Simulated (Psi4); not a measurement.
# B3LYP/def2-QZVPP (density fitting, core potential, sweep point 6) run of PbTe (SMILES [Te][Pb])

What is the vertical singlet–triplet gap of PbTe at B3LYP/def2-QZVPP (density fitting, core potential, sweep point 6)? 

Program for the calculation: Psi4 1.11.

### 1 The molecule

The species is PbTe (2 atoms), meant as a singlet with charge 0. SMILES: `[Te][Pb]`. Geometry: relaxed at PBE0-D4/def2-TZVP.

Bond lengths: Te1–Pb2 2.590 Å.

### 2 A single-point energy at B3LYP/def2-QZVPP (density fitting, core potential, sweep point 6)

File input.dat:

```
memory 1600 mb

molecule {
  0 1
  Te     0.00000000     0.00000000    -0.01696974
  Pb     0.00000000     0.00000000     4.87717526
  units au
  symmetry c1
}

set globals {
  basis                def2-QZVPP
  reference            rks
  puream               true
  scf_type             df
  dft_radial_points    99
  dft_spherical_points 590
}

energy_value, wavefunction = energy('b3lyp', return_wfn=True)
print_variables()
```

The run is started by

```bash
$ psi4 -n 1 input.dat output.dat
```

output.dat, cut to the lines that bear on the results:

```text
[...]
    !!!  WARNING: ECP capability is in beta. Please check occupations closely.  !!!
[...]
  Running in c1 symmetry.
[...]
  Nuclear repulsion =  107.884012427094021
[...]
  Multiplicity = 1
[...]
  Nalpha       = 23
  Nbeta        = 23
[...]
    Number of basis functions: 164
[...]
   @DF-RKS iter   1:  -459.96807576962351   -1.79793e+00   9.23267e-03 ADIIS/DIIS
[...]
   @DF-RKS iter  11:  -461.12341321483945   -1.35892e-08   6.77255e-07 DIIS
[...]
    Orbital Energies [Eh]
    ---------------------
    Doubly Occupied:
       1A     -6.238116     2A     -5.521501     3A     -4.368103
       4A     -4.367540     5A     -4.367540     6A     -3.356133
       7A     -3.356133     8A     -3.348940     9A     -1.565411
      10A     -1.563921    11A     -1.563921    12A     -1.563135
      13A     -1.563134    14A     -0.865013    15A     -0.865013
      16A     -0.863357    17A     -0.859074    18A     -0.859074
      19A     -0.604390    20A     -0.471669    21A     -0.243829
      22A     -0.230029    23A     -0.230029
[...]
  @DF-RKS Final Energy:  -461.12341321483945
   => Energetics <=
    Nuclear Repulsion Energy =            107.8840124270940208
    One-Electron Energy =               -1019.1941741717189416
    Two-Electron Energy =                 480.2213483966256717
    DFT Exchange-Correlation Energy =     -30.0345998668402210
    Empirical Dispersion Energy =           0.0000000000000000
    VV10 Nonlocal Energy =                  0.0000000000000000
    Total Energy =                       -461.1234132148394451
[...]
 Multipole Moments:
 ------------------------------------------------------------------------------------
     Multipole            Electronic (a.u.)      Nuclear  (a.u.)        Total (a.u.)
 ------------------------------------------------------------------------------------
 L = 1.  Multiply by 2.5417464519 to convert [e a0] to [Debye]
 Dipole X            :         -0.0000185            0.0000000           -0.0000185
 Dipole Y            :         -0.0000010            0.0000000           -0.0000010
 Dipole Z            :         32.1435496          -30.9032290            1.2403206
 Magnitude           :                                                    1.2403206
[...]
```

Run time: 19 s. Hardware: 1 thread of Intel Xeon at 2.70GHz, shared host; peak memory 0.76 GiB.

### 3 The triplet, same level

File job.inp:

```
memory 1.6 GB

molecule {
  0 3
  Te     0.00000000     0.00000000    -0.01696974
  Pb     0.00000000     0.00000000     4.87717526
  units au
  symmetry c1
}

set basis def2-QZVPP
set reference uks
set puream true
set scf_type df
set dft_radial_points 99
set dft_spherical_points 590
set maxiter 100

energy("b3lyp")
```

The run is started by

```bash
$ psi4 -n 1 job.inp job.out
```

job.out, cut to the lines that bear on the results:

```text
[...]
    !!!  WARNING: ECP capability is in beta. Please check occupations closely.  !!!
[...]
  Running in c1 symmetry.
[...]
  Nuclear repulsion =  107.884012427094021
[...]
  Multiplicity = 3
[...]
  Nalpha       = 24
  Nbeta        = 22
[...]
    Number of basis functions: 164
[...]
   @DF-UKS iter   1:  -460.01652384211360   -1.84637e+00   8.94086e-03 DIIS/ADIIS
[...]
   @DF-UKS iter  19:  -461.04914187264137   -2.61565e-07   2.88818e-07 DIIS
[...]
   @S^2 Observed:                2.004525031E+00
[...]
    Orbital Energies [Eh]
    ---------------------
    Alpha Occupied:
       1A     -6.271352     2A     -5.502231     3A     -4.408335
       4A     -4.398381     5A     -4.396202     6A     -3.338285
       7A     -3.332355     8A     -3.332170     9A     -1.603889
      10A     -1.601728    11A     -1.599305    12A     -1.592049
      13A     -1.591412    14A     -0.851392    15A     -0.845490
      16A     -0.844184    17A     -0.842436    18A     -0.840301
      19A     -0.639399    20A     -0.479294    21A     -0.284051
      22A     -0.258327    23A     -0.254141    24A     -0.154596
    Alpha Virtual:
      25A     -0.101033    26A     -0.019026    27A      0.025601
[...]
  @DF-UKS Final Energy:  -461.04914187264137
   => Energetics <=
    Nuclear Repulsion Energy =            107.8840124270940208
    One-Electron Energy =               -1018.7542442734552424
    Two-Electron Energy =                 479.8719807982266730
    DFT Exchange-Correlation Energy =     -30.0508908245068547
    Empirical Dispersion Energy =           0.0000000000000000
    VV10 Nonlocal Energy =                  0.0000000000000000
    Total Energy =                       -461.0491418726413713
[...]
 Multipole Moments:
 ------------------------------------------------------------------------------------
     Multipole            Electronic (a.u.)      Nuclear  (a.u.)        Total (a.u.)
 ------------------------------------------------------------------------------------
 L = 1.  Multiply by 2.5417464519 to convert [e a0] to [Debye]
 Dipole X            :         -0.0000253            0.0000000           -0.0000253
 Dipole Y            :          0.0000065            0.0000000            0.0000065
 Dipole Z            :         31.1903945          -30.9032290            0.2871656
 Magnitude           :                                                    0.2871656
[...]
```

It took 35 s on 1 thread of Intel Xeon at 2.70GHz, shared host; peak memory 0.76 GiB.

### 4 What came out

Level: B3LYP/def2-QZVPP (density fitting, core potential, sweep point 6).

| quantity | value |
| --- | --- |
| singlet: total energy | -461.12341 Eh |
| singlet: dipole moment | 3.15 D |
| singlet: HOMO energy | -6.26 eV |
| singlet: LUMO energy | -2.78 eV |
| singlet: HOMO–LUMO gap | 3.48 eV |
| triplet: total energy | -461.04914 Eh |
| triplet: dipole moment | 0.73 D |
| triplet: HOMO energy (highest over α and β) | -4.21 eV |
| triplet: ⟨S²⟩ | 2.005 |
| vertical energy of the triplet above the singlet | 2.021 eV |

**Reading.** At this shape the triplet lies 2.02 eV (47 kcal/mol) above the singlet.
